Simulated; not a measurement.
**Cd2Se: a trial structure relaxed**

Aim: relax a trial structure of Cd2Se and see where it ends.

Program: an electronic-structure code. Level of theory: DFT PBE, scalar-relativistic, plane waves, PAW. These are calculated values, not measurements.

**1. The structure to begin with**

It takes space group Pn-3m (No. 224, cubic). Conventional cell: a = 5.477 Å, b = 5.477 Å, c = 5.477 Å, α = 90.00°, β = 90.00°, γ = 90.00°. Cd (site symmetry -3m) has 2 Se at 2.37 Å as nearest neighbours. Around Se (site symmetry -43m) lie 4 Cd at 2.37 Å.

Structure file:

```cif
data_structure
_symmetry_space_group_name_H-M 'Pn-3m:1'
_symmetry_Int_Tables_number 224
_cell_length_a 5.4768
_cell_length_b 5.4768
_cell_length_c 5.4768
_cell_angle_alpha 90.000
_cell_angle_beta 90.000
_cell_angle_gamma 90.000
_cell_volume 164.28
loop_
_atom_site_label
_atom_site_type_symbol
_atom_site_symmetry_multiplicity
_atom_site_Wyckoff_symbol
_atom_site_fract_x
_atom_site_fract_y
_atom_site_fract_z
_atom_site_occupancy
Cd1 Cd 4 c 0.25000 0.25000 0.75000 1
Se1 Se 2 a 0.00000 0.00000 0.00000 1
```

The cell is invented: species swapped into a database cell of Ag2O (Pn-3m, No. 224), with Cd on the Ag sites and Se on the O sites. Lengths come from tabulated atomic sizes and are only a guess.

**2. The guess as it stands, on a coarse mesh**

The input, input.yaml:

```yaml
crystal:
  lattice:
    - [5.4768161, 0.0, 0.0]
    - [0.0, 5.4768161, 0.0]
    - [0.0, 0.0, 5.4768161]
  atoms:
    - { symbol: Cd, position: [0.25, 0.25, 0.75] }
    - { symbol: Cd, position: [0.75, 0.25, 0.25] }
    - { symbol: Cd, position: [0.25, 0.75, 0.25] }
    - { symbol: Cd, position: [0.75, 0.75, 0.75] }
    - { symbol: Se, position: [0.0, 0.0, 0.0] }
    - { symbol: Se, position: [0.5, 0.5, 0.5] }
basis:
  ecutwfc: 420
kpoints:
  mp_grid: { grid: [4, 4, 4] }
hamiltonian:
  xc: pbe
scf:
  occupations: { method: gaussian, width: 0.1 }
  lower_state_search: "off"
output:
  forces: true
  stress: true
  eigenvalues: true
```

Launch:

```console
$ dft run input.yaml --threads 1 --pin off --max-ram 2560MiB --backend cpu --events-out ev --progress --plain --runs-dir out
```

What it wrote (excerpt; [...] marks lines left out):

```text
Warning: RAYON_NUM_THREADS=1 ignored (pool sized by the plan → 1); use --threads N
[...]
Pseudopotentials: kind: paw
Pseudopotential: Cd, paw, valence charge 20, recommended cutoff 420 eV (normal), Cd.paw
Pseudopotential: Se, paw, valence charge 16, recommended cutoff 420 eV (normal), Se.paw
Functional definition: PBE
[...]
Crystal: 6 atoms, lattice volume = 164.280 Å³
Basis set: ecut = 420 eV, 3191 PW (Γ), exchange–correlation on 80×80×80 points (8 copies of the dense FFT grid, shifted against one another)
Bands: 68, of which v1, the nominal top of the filled ones, is band 56 counted from 1 (55 counted from 0)
Symmetry: 48 space group operations
Space group: Pn-3m (ITA 224), of the structure as read, at distance tolerance 5.5e-5 Å
[...]
SCF converged after 7 iterations
Free energy (F): -43952.176911 eV
[...]
E sigma→0 (E₀):  -43952.167252 eV
Entropy (-TS):   -0.019319 eV (-3.220 meV/atom)
Fermi energy:    10.624956 eV
[...]
--- Forces (eV/Å), atoms counted from 1 ---
  atom   1  Cd     0.00000000    -0.00000000    -0.00000000
  atom   2  Cd     0.00000000    -0.00000000     0.00000000
  atom   3  Cd     0.00000000    -0.00000000     0.00000000
  atom   4  Cd     0.00000000    -0.00000000    -0.00000000
  atom   5  Se     0.00000000     0.00000000    -0.00000000
  atom   6  Se     0.00000000     0.00000000     0.00000000
[...]
--- Stress (GPa, compression-positive) ---
       16.393786       0.000000       0.000000
       -0.000000      16.393786       0.000000
        0.000000      -0.000000      16.393786
  P = ⅓ Tr σ = 16.3938 GPa (163.938 kbar)
--- Band table (eV; the first three rows and the last of 10) ---
[...]
```

Wall time 6.4 s (1 thread of Arm Neoverse V2, shared host); peak memory 0.42 GiB.

From the probe: pressure 16.4 GPa, largest force 0.00 eV/Å, gap on this mesh none (metal). A cheap, loose relaxation comes first.

**3. Rough relaxation on the coarse mesh**

Edit input.yaml of step 2 so:

```diff
@@ -25 +25,6 @@
   eigenvalues: true
+relax:
+  adjacent_minimum: "off"
+  f_tol: 0.04
+  max_steps: 70
+  cell: { stress_tol: 0.4 }
```

Launch:

```console
$ dft run input.yaml --threads 1 --pin off --max-ram 2560MiB --backend cpu --events-out ev --progress --plain --runs-dir out
```

What it wrote:

```text
Warning: RAYON_NUM_THREADS=1 ignored (pool sized by the plan → 1); use --threads N
Engine: dft, aarch64-unknown-linux-gnu
[... 4 set-up lines as earlier in the session ...]
  parameter kappa = 0.804
  parameter beta = 0.06672455060314922
  exchange = pbe_x(kappa = kappa, mu = beta*pi^2/3)
  correlation = pbe_c(beta = beta)
Crystal: 6 atoms, lattice volume = 164.280 Å³
Basis set: ecut = 420 eV, 3191 PW (Γ), exchange–correlation on 80×80×80 points (8 copies of the dense FFT grid, shifted against one another)
Bands: 68, of which v1, the nominal top of the filled ones, is band 56 counted from 1 (55 counted from 0)
[... 2 set-up lines as earlier in the session ...]
k-points: 10 of 64
Non-local potential: Cd, projectors of the file, l = 0: 3, l = 1: 2, l = 2: 2, l = 3: 1
Non-local potential: Se, projectors of the file, l = 0: 2, l = 1: 2, l = 2: 3, l = 3: 1
PAW form: soft (Blöchl's): semilocal exchange-correlation on the pseudo side does not see the compensation charge
PAW one-centre angular grid: Cd, 590 points (default); XC on 64 Gauss nodes
PAW one-centre angular grid: Se, 590 points (default); XC on 64 Gauss nodes
Initial density: superposition of atomic densities (neutral atoms: chi_scale 0, normalization atom), corrected by the library's trained network
Initial wavefunctions: pseudopotential atomic-orbital guess
Functional: x = pbe(κ = 0.804, μ = 0.2195149727645171), c = pbe(β = 0.06672455060314922)
SCF iter   1: F=—  HF=-43952.202031 eV  |F-HF|=—  |Δ(HF+E_count)|=         —  Δρ=5.10e-3  dr2=9.06e-2  ethr=1.77e-3  ⟨swp⟩=6.2  Hψ=2532  notcnv=0  defer=6
preconditioner: auto → LDOS  [insulator: Δε(μ)=0.142 eV  Ē_g=12.346 eV  σ=0.100 eV  W_gap=0.53  n_scr=32 (ndim 8)  ℏωp=22.4 eV  f_vac=0.029  D(μ)=2.86/eV (n_scr^D=18)  ε∞_Penn≈4.3  β→1.0]
SCF iter   2: F=—  HF=-43952.179738 eV  |F-HF|=—  |Δ(HF+E_count)|=   2.23e-2  Δρ=3.35e-3  dr2=1.24e-2  ethr=8.09e-5  ⟨swp⟩=2.0  Hψ=1169  notcnv=0  defer=33
SCF iter   3: F=—  HF=-43952.179262 eV  |F-HF|=—  |Δ(HF+E_count)|=   4.75e-4  Δρ=2.30e-3  dr2=6.88e-3  ethr=1.11e-5  ⟨swp⟩=2.0  Hψ=1205  notcnv=0  defer=33
SCF iter   4: F=—  HF=-43952.177064 eV  |F-HF|=—  |Δ(HF+E_count)|=   2.20e-3  Δρ=7.37e-4  dr2=8.44e-4  ethr=6.15e-6  ⟨swp⟩=2.0  Hψ=840  notcnv=0  defer=33
SCF iter   5: F=—  HF=-43952.176813 eV  |F-HF|=—  |Δ(HF+E_count)|=   2.51e-4  Δρ=1.52e-4  dr2=3.07e-5  ethr=7.54e-7  ⟨swp⟩=2.2  Hψ=926  notcnv=0  defer=33
SCF iter   6: F=—  HF=-43952.176911 eV  |F-HF|=—  |Δ(HF+E_count)|=   9.78e-5  Δρ=1.50e-5  dr2=4.57e-7  ethr=2.74e-8  ⟨swp⟩=2.4  Hψ=1086  notcnv=0  defer=33
SCF iter   7: F=-43952.176911 eV  HF=-43952.176911 eV  |F-HF|=1.95e-8  |Δ(HF+E_count)|=   1.69e-7  Δρ=3.21e-6  dr2=1.45e-8  ethr=8.93e-11  ⟨swp⟩=9.6  Hψ=3164  notcnv=0
SCF 1 converged in 7 iterations: F = -43952.176911 eV  dr2 = 1.45e-8
relax step   1: F+E_penalty+E_count = -43952.17691099 eV  Δ(F+E_penalty+E_count) = +0.000e0 eV  max|allowed force component| = 9.637e-20 eV/Å  Δτ_max = 0.0000 Å  P = +16.394 GPa  Ω = 164.280 Å³  (7 SCF iters, dr2 threshold 1.00e-7 eV, accepted)
Crystal: 6 atoms, lattice volume = 189.496 Å³
Basis set: ecut = 420 eV, 3743 PW (Γ), exchange–correlation on 80×80×80 points (8 copies of the dense FFT grid, shifted against one another)
Initial density: handed on by an earlier stage of this run
Initial wavefunctions: those handed on with the density
iter 1 solved again at ethr=4.89e-5 eV; its pass at ethr=3.10e-3 eV (dr2=5.48e-2 eV) is discarded
SCF iter   1: F=—  HF=-43953.949559 eV  |F-HF|=—  |Δ(HF+E_count)|=         —  Δρ=4.25e-3  dr2=5.47e-2  ethr=4.89e-5  ⟨swp⟩=2.0  Hψ=4001  notcnv=0
preconditioner: auto → LDOS  [insulator: Δε(μ)=0.452 eV  Ē_g=11.697 eV  σ=0.100 eV  W_gap=0.69  n_scr=56 (ndim 8)  ℏωp=20.9 eV  f_vac=0.079  D(μ)=2.80/eV (n_scr^D=18)  ε∞_Penn≈4.2  β→1.0]
SCF iter   2: F=—  HF=-43953.934795 eV  |F-HF|=—  |Δ(HF+E_count)|=   1.48e-2  Δρ=1.66e-3  dr2=3.65e-3  ethr=4.88e-5  ⟨swp⟩=2.3  Hψ=1145  notcnv=0
SCF iter   3: F=—  HF=-43953.935173 eV  |F-HF|=—  |Δ(HF+E_count)|=   3.78e-4  Δρ=1.39e-3  dr2=2.70e-3  ethr=3.26e-6  ⟨swp⟩=2.0  Hψ=1240  notcnv=0
SCF iter   4: F=—  HF=-43953.934249 eV  |F-HF|=—  |Δ(HF+E_count)|=   9.24e-4  Δρ=2.20e-4  dr2=1.18e-4  ethr=2.41e-6  ⟨swp⟩=2.3  Hψ=1181  notcnv=0
SCF iter   5: F=—  HF=-43953.934198 eV  |F-HF|=—  |Δ(HF+E_count)|=   5.13e-5  Δρ=6.35e-5  dr2=8.55e-6  ethr=1.06e-7  ⟨swp⟩=2.3  Hψ=1114  notcnv=0
SCF iter   6: F=—  HF=-43953.934198 eV  |F-HF|=—  |Δ(HF+E_count)|=   3.50e-7  Δρ=8.49e-6  dr2=1.69e-7  ethr=5.36e-10  ⟨swp⟩=5.8  Hψ=3615  notcnv=0
SCF iter   7: F=-43953.934198 eV  HF=-43953.934198 eV  |F-HF|=1.71e-9  |Δ(HF+E_count)|=   2.29e-7  Δρ=2.23e-6  dr2=8.64e-9  ethr=1.51e-10  ⟨swp⟩=4.6  Hψ=2327  notcnv=0
SCF 2 converged in 7 iterations: F = -43953.934198 eV  dr2 = 8.64e-9
relax step   2: F+E_penalty+E_count = -43953.93419803 eV  Δ(F+E_penalty+E_count) = -1.757e0 eV  max|allowed force component| = 3.903e-18 eV/Å  Δτ_max = 0.0000 Å  P = +7.068 GPa  Ω = 189.496 Å³  energy of the carried Pulay correction = -6.163e-3 eV  (7 SCF iters, dr2 threshold 6.00e-7 eV, accepted)
Crystal: 6 atoms, lattice volume = 214.341 Å³
Basis set: ecut = 420 eV, 4169 PW (Γ), exchange–correlation on 80×80×80 points (8 copies of the dense FFT grid, shifted against one another)
iter 1 solved again at ethr=5.76e-5 eV; its pass at ethr=3.10e-3 eV (dr2=6.45e-2 eV) is discarded
SCF iter   1: F=—  HF=-43954.649947 eV  |F-HF|=—  |Δ(HF+E_count)|=         —  Δρ=3.69e-3  dr2=6.40e-2  ethr=5.76e-5  ⟨swp⟩=2.0  Hψ=4081  notcnv=0
preconditioner: auto → Resta (q_TF=auto, 2.449 Å⁻¹)  ε∞=4.1  [insulator: Δε(μ)=0.197 eV  Ē_g=11.211 eV  σ=0.100 eV  W_gap=0.84  n_scr=56 (ndim 8)  ℏωp=19.6 eV  f_vac=0.166  D(μ)=0.79/eV (n_scr^D=0)  ε∞_Penn≈4.1]
SCF iter   2: F=—  HF=-43954.635177 eV  |F-HF|=—  |Δ(HF+E_count)|=   1.48e-2  Δρ=1.69e-3  dr2=1.12e-2  ethr=5.71e-5  ⟨swp⟩=2.0  Hψ=936  notcnv=0
SCF iter   3: F=—  HF=-43954.633706 eV  |F-HF|=—  |Δ(HF+E_count)|=   1.47e-3  Δρ=6.47e-4  dr2=1.14e-3  ethr=1.00e-5  ⟨swp⟩=2.0  Hψ=1126  notcnv=0
SCF iter   4: F=—  HF=-43954.633995 eV  |F-HF|=—  |Δ(HF+E_count)|=   2.89e-4  Δρ=2.89e-4  dr2=2.52e-4  ethr=1.02e-6  ⟨swp⟩=2.0  Hψ=1188  notcnv=0
SCF iter   5: F=—  HF=-43954.634089 eV  |F-HF|=—  |Δ(HF+E_count)|=   9.36e-5  Δρ=6.92e-5  dr2=1.53e-5  ethr=2.25e-7  ⟨swp⟩=2.3  Hψ=995  notcnv=0
SCF iter   6: F=—  HF=-43954.634101 eV  |F-HF|=—  |Δ(HF+E_count)|=   1.19e-5  Δρ=2.79e-5  dr2=1.28e-6  ethr=1.37e-8  ⟨swp⟩=2.0  Hψ=1081  notcnv=0
SCF iter   7: F=-43954.634101 eV  HF=-43954.634101 eV  |F-HF|=1.05e-7  |Δ(HF+E_count)|=   3.46e-7  Δρ=7.14e-6  dr2=1.26e-7  ethr=5.36e-10  ⟨swp⟩=7.7  Hψ=3161  notcnv=0
SCF 3 converged in 7 iterations: F = -43954.634101 eV  dr2 = 1.26e-7
relax step   3: F+E_penalty+E_count = -43954.63410066 eV  Δ(F+E_penalty+E_count) = -6.999e-1 eV  max|allowed force component| = 1.277e-18 eV/Å  Δτ_max = 0.0000 Å  P = +2.485 GPa  Ω = 214.341 Å³  energy of the carried Pulay correction = -1.114e-2 eV  (7 SCF iters, dr2 threshold 6.00e-7 eV, accepted)
[... 12 lines left out ...]
relax step   4: F+E_penalty+E_count = -43954.76850784 eV  Δ(F+E_penalty+E_count) = -1.344e-1 eV  max|allowed force component| = 4.445e-18 eV/Å  Δτ_max = 0.0000 Å  P = +0.208 GPa  Ω = 231.077 Å³  energy of the carried Pulay correction = -1.402e-2 eV  (7 SCF iters, dr2 threshold 6.00e-7 eV, accepted)
[... 11 lines left out ...]
relax step   5: F+E_penalty+E_count = -43954.82301152 eV  Δ(F+E_penalty+E_count) = -5.450e-2 eV  max|allowed force component| = 4.855e-18 eV/Å  Δτ_max = 0.0000 Å  P = +0.799 GPa  Ω = 231.077 Å³  stress off target by 7.99e-1 GPa  SCF on the basis re-selected at this cell (its energy is not comparable with the rows above)  (6 SCF iters)
[... 12 lines left out ...]
relax step   6: F+E_penalty+E_count = -43954.84304760 eV  Δ(F+E_penalty+E_count) = -2.004e-2 eV  max|allowed force component| = 4.554e-18 eV/Å  Δτ_max = 0.0000 Å  P = +0.273 GPa  Ω = 237.491 Å³  energy of the carried Pulay correction = -1.117e-3 eV  (6 SCF iters, dr2 threshold 6.00e-7 eV, accepted)
iter 1 solved again at ethr=1.32e-7 eV; its pass at ethr=3.10e-3 eV (dr2=1.48e-4 eV) is discarded
SCF iter   1: F=—  HF=-43954.834097 eV  |F-HF|=—  |Δ(HF+E_count)|=         —  Δρ=3.18e-4  dr2=1.08e-5  ethr=1.32e-7  ⟨swp⟩=3.0  Hψ=4258  notcnv=0
preconditioner: auto → Resta (q_TF=auto, 2.407 Å⁻¹)  ε∞=4.0  [insulator: Δε(μ)=0.180 eV  Ē_g=10.859 eV  σ=0.100 eV  W_gap=0.80  n_scr=56 (ndim 8)  ℏωp=18.7 eV  f_vac=0.274  D(μ)=0.94/eV (n_scr^D=0)  ε∞_Penn≈4.0]
SCF iter   2: F=—  HF=-43954.841805 eV  |F-HF|=—  |Δ(HF+E_count)|=   7.71e-3  Δρ=1.60e-4  dr2=1.70e-6  ethr=9.62e-9  ⟨swp⟩=2.1  Hψ=981  notcnv=0
SCF iter   3: F=—  HF=-43954.843987 eV  |F-HF|=—  |Δ(HF+E_count)|=   2.18e-3  Δρ=4.71e-5  dr2=2.45e-7  ethr=1.52e-9  ⟨swp⟩=2.0  Hψ=1083  notcnv=0
SCF iter   4: F=—  HF=-43954.844187 eV  |F-HF|=—  |Δ(HF+E_count)|=   2.00e-4  Δρ=8.79e-6  dr2=5.84e-8  ethr=2.19e-10  ⟨swp⟩=2.0  Hψ=1083  notcnv=0
SCF iter   5: F=—  HF=-43954.844193 eV  |F-HF|=—  |Δ(HF+E_count)|=   6.38e-6  Δρ=1.54e-6  dr2=1.19e-8  ethr=5.22e-11  ⟨swp⟩=2.0  Hψ=1080  notcnv=0
SCF iter   6: F=-43954.844193 eV  HF=-43954.844193 eV  |F-HF|=1.58e-9  |Δ(HF+E_count)|=   3.36e-8  Δρ=5.69e-7  dr2=1.58e-9  ethr=3.43e-12  ⟨swp⟩=4.8  Hψ=1948  notcnv=0
SCF 7 converged in 6 iterations: F = -43954.844193 eV  dr2 = 1.58e-9
relax step   7: F+E_penalty+E_count = -43954.84419319 eV  Δ(F+E_penalty+E_count) = -1.146e-3 eV  max|allowed force component| = 4.120e-18 eV/Å  Δτ_max = 0.0000 Å  P = +0.270 GPa  Ω = 237.491 Å³  stress off target by 2.70e-1 GPa  SCF on the basis re-selected at this cell (its energy is not comparable with the rows above)  (6 SCF iters)
basis re-selected at this cell: Δ(F+E_penalty+E_count) = -1.146e-3 eV, ΔP = -0.002 GPa vs the last step (what re-selecting the basis moved, of the pressure what is left beyond the Pulay correction that the steps carried, after the strain that the cell walked since its last selection, with what the two solves' SCF thresholds leave and, on support functions, any second-order correction that the steps lacked; it is no measure of the basis error at this ecutwfc). This SCF's stress stands 2.70e-1 GPa from its target on what of the cell is left free (relax.cell.stress_tol is 4.00e-1 GPa) and its largest allowed force component is 4.12e-18 eV/Å (relax.f_tol is 4.00e-2 eV/Å): within both
SCF converged after 6 iterations
Free energy (F): -43954.844193 eV
Harris-Foulkes:  -43954.844193 eV  (|F-HF|=1.58e-9)
Internal energy: -43954.839508 eV  (E = F + TS)
E sigma→0 (E₀):  -43954.841851 eV
Entropy (-TS):   -0.004685 eV (-0.781 meV/atom)
Fermi energy:    6.191634 eV
--- Per-component energies (eV) ---
  E_band       = -3142.943296
  E_kinetic    = 2252.132747
  E_local      = -22850.392963  (includes V_loc(G=0)·N_el)
  E_nonlocal   = -1059.718297
  E_hartree    = 10657.335547
  E_xc         = -910.277739
  E_vxc        = -1075.405200  (∫ρ·V_xc dr)
  E_paw        = -20155.451071  (= ΣΔE_a)
  E_vpaw       = -1724.231964  (= ΣTr[D̂ρ^β])
  E_aug_tail   = -0.001197  (compensation charges beyond the density's cutoff)
  E_ewald      = -11888.466534
  E_smearing   = -0.004685  (= −TS)
  E_closure    = 0.000000  (closes the sum)
  Σ components = -43954.844193   (vs F -43954.844193, Δ=0.00e0)
--- Forces (eV/Å), atoms counted from 1 ---
  atom   1  Cd     0.00000000    -0.00000000     0.00000000
  atom   2  Cd     0.00000000     0.00000000     0.00000000
  atom   3  Cd    -0.00000000     0.00000000     0.00000000
  atom   4  Cd    -0.00000000     0.00000000    -0.00000000
  atom   5  Se    -0.00000000    -0.00000000    -0.00000000
  atom   6  Se     0.00000000    -0.00000000     0.00000000
  max |Σ_I F_I| component: 1.59e-18 eV/Å
--- Stress (GPa, compression-positive) ---
        0.270052       0.000000      -0.000000
        0.000000       0.270052      -0.000000
       -0.000000      -0.000000       0.270052
  P = ⅓ Tr σ = 0.2701 GPa (2.701 kbar)
--- Band table (eV; the first three rows and the last of 10) ---
  k-point 0: bands = ["-97.2072", "-97.2071", "-97.2071", "-97.2071", "-58.2832", "-58.2832", "-58.2831", "-58.2831", "-58.2831", "-58.2831", "-58.2831", "-58.2831", "-58.2378", "-58.2376", "-58.2376", "-58.2376", "-42.6087", "-42.6087", "-42.6087", "-42.6086", "-42.6086", "-42.6086", "-42.6061", "-42.6061", "-42.6060", "-42.6060", "-8.1621", "-7.7141", "-3.4445", "-3.4445", "-3.4445", "-3.1474", "-3.1474", "-3.1308", "-3.1308", "-3.1308", "-3.0655", "-3.0655", "-3.0561", "-3.0561", "-3.0561", "-3.0275", "-3.0275", "-3.0275", "-3.0108", "-3.0108", "-3.0108", "-2.6940", "1.5635", "1.5635", "1.5635", "2.2274", "2.2274", "2.2274", "2.9005", "5.8228", "5.8228", "7.3614", "7.3614", "7.3614", "9.1783", "9.1783", "9.1783", "10.4528", "10.8617", "10.8617", "10.8617", "10.9913"]
  k-point 1: bands = ["-97.2072", "-97.2071", "-97.2071", "-97.2071", "-58.2832", "-58.2832", "-58.2832", "-58.2831", "-58.2831", "-58.2831", "-58.2831", "-58.2831", "-58.2377", "-58.2376", "-58.2376", "-58.2376", "-42.6087", "-42.6087", "-42.6087", "-42.6086", "-42.6086", "-42.6086", "-42.6060", "-42.6060", "-42.6060", "-42.6060", "-8.1026", "-7.7869", "-3.4239", "-3.4239", "-3.3292", "-3.1429", "-3.1326", "-3.1326", "-3.1288", "-3.1133", "-3.0747", "-3.0598", "-3.0593", "-3.0593", "-3.0584", "-3.0394", "-3.0394", "-3.0364", "-3.0287", "-3.0171", "-3.0171", "-2.7660", "1.3805", "1.5810", "1.5810", "1.5837", "2.2483", "2.2483", "3.9232", "6.1011", "6.2820", "7.0118", "7.0118", "7.0274", "8.1481", "9.0353", "9.0353", "9.9375", "10.0643", "10.8516", "10.8516", "11.5603"]
  k-point 2: bands = ["-97.2071", "-97.2071", "-97.2071", "-97.2071", "-58.2832", "-58.2832", "-58.2832", "-58.2832", "-58.2831", "-58.2831", "-58.2831", "-58.2831", "-58.2377", "-58.2377", "-58.2376", "-58.2376", "-42.6087", "-42.6087", "-42.6087", "-42.6087", "-42.6086", "-42.6086", "-42.6060", "-42.6060", "-42.6060", "-42.6060", "-7.9513", "-7.9513", "-3.4002", "-3.4002", "-3.1619", "-3.1619", "-3.1409", "-3.1409", "-3.0896", "-3.0896", "-3.0824", "-3.0824", "-3.0582", "-3.0582", "-3.0526", "-3.0526", "-3.0457", "-3.0457", "-3.0228", "-3.0228", "-2.9640", "-2.9640", "1.2391", "1.2391", "1.5994", "1.5994", "2.2683", "2.2683", "5.3412", "5.3412", "6.7670", "6.7670", "6.9090", "6.9090", "8.2636", "8.2636", "8.7268", "8.7268", "10.6471", "10.6471", "11.7385", "11.7385"]
  k-point 9: bands = ["-97.2072", "-97.2071", "-97.2071", "-97.2071", "-58.2832", "-58.2832", "-58.2832", "-58.2831", "-58.2831", "-58.2831", "-58.2831", "-58.2831", "-58.2378", "-58.2376", "-58.2376", "-58.2376", "-42.6087", "-42.6087", "-42.6087", "-42.6086", "-42.6086", "-42.6086", "-42.6061", "-42.6061", "-42.6060", "-42.6060", "-8.1283", "-7.7336", "-3.4396", "-3.4396", "-3.4396", "-3.1156", "-3.1156", "-3.1137", "-3.1137", "-3.1137", "-3.0871", "-3.0871", "-3.0871", "-3.0557", "-3.0557", "-3.0557", "-3.0234", "-3.0234", "-3.0234", "-3.0199", "-3.0199", "-2.5484", "1.2620", "1.2620", "1.2620", "1.8567", "1.8567", "1.8567", "5.5125", "6.7040", "6.7040", "6.7040", "6.8225", "6.8225", "6.8225", "9.1918", "10.1138", "10.1138", "11.0570", "11.0570", "11.0570", "12.6132"]
--- Relaxed structure (5 steps of the walk, 5 accepted, 2 SCFs on fresh bases) ---
  F+E_penalty+E_count = -43954.84419319 eV   max|allowed force component| = 4.120e-18 eV/Å   (the final SCF, on the basis selected at the relaxed cell)
  cell:  # Å, volume = 237.4911 Å³
    - [6.1927339732244135, 2.69630192214213e-33, -8.552847072295026e-50]
    - [2.69630192214213e-33, 6.1927339732244135, 0.0]
    - [-2.567906592516316e-34, 0.0, 6.1927339732244135]
  atoms:
    - { symbol: Cd, position: [0.25, 0.25, 0.7499999999999999] }
    - { symbol: Cd, position: [0.7499999999999999, 0.25, 0.25] }
    - { symbol: Cd, position: [0.25, 0.7499999999999999, 0.25] }
    - { symbol: Cd, position: [0.7499999999999999, 0.7499999999999999, 0.7499999999999999] }
    - { symbol: Se, position: [-8.585524965626032e-35, -7.798640134659851e-35, -6.070288478718436e-35] }
    - { symbol: Se, position: [0.5, 0.5, 0.5] }
```

It took 60 s on 1 thread of Arm Neoverse V2, shared host; peak memory 0.51 GiB.

The steps of the relaxation:

| step | energy from step 1 (eV/cell) | largest force component (eV/Å) | pressure (GPa) | volume (Å³) |
| --- | --- | --- | --- | --- |
| 1 | 0.0000 | 0.0000 | 16.39 | 164.28 |
| 2 | -1.7573 | 0.0000 | 7.07 | 189.50 |
| 3 | -2.4572 | 0.0000 | 2.49 | 214.34 |
| 4 | -2.5916 | 0.0000 | 0.21 | 231.08 |
| 5 | -2.6461 | 0.0000 | 0.80 | 231.08 |
| 6 | -2.6661 | 0.0000 | 0.27 | 237.49 |
| 7 | -2.6673 | 0.0000 | 0.27 | 237.49 |

Step 1 is the start. Steps 5, 7 each repeat the geometry before them on a plane-wave basis chosen anew, so the energy can jump there without any move.

|  | before | after | change |
| --- | --- | --- | --- |
| a (Å) | 5.477 | 6.193 | +13.1 % |
| b (Å) | 5.477 | 6.193 | +13.1 % |
| c (Å) | 5.477 | 6.193 | +13.1 % |
| volume (Å³/atom) | 27.38 | 39.58 | +44.6 % |
| shortest distance (Å) | 2.372 | 2.682 | +13.1 % |
| space group (0.01 Å) | Pn-3m | Pn-3m | same |

Forces and stress were held to the start's 48 operations: a distortion of lower symmetry was not tested.

(Part 1 of 2 ends here.)
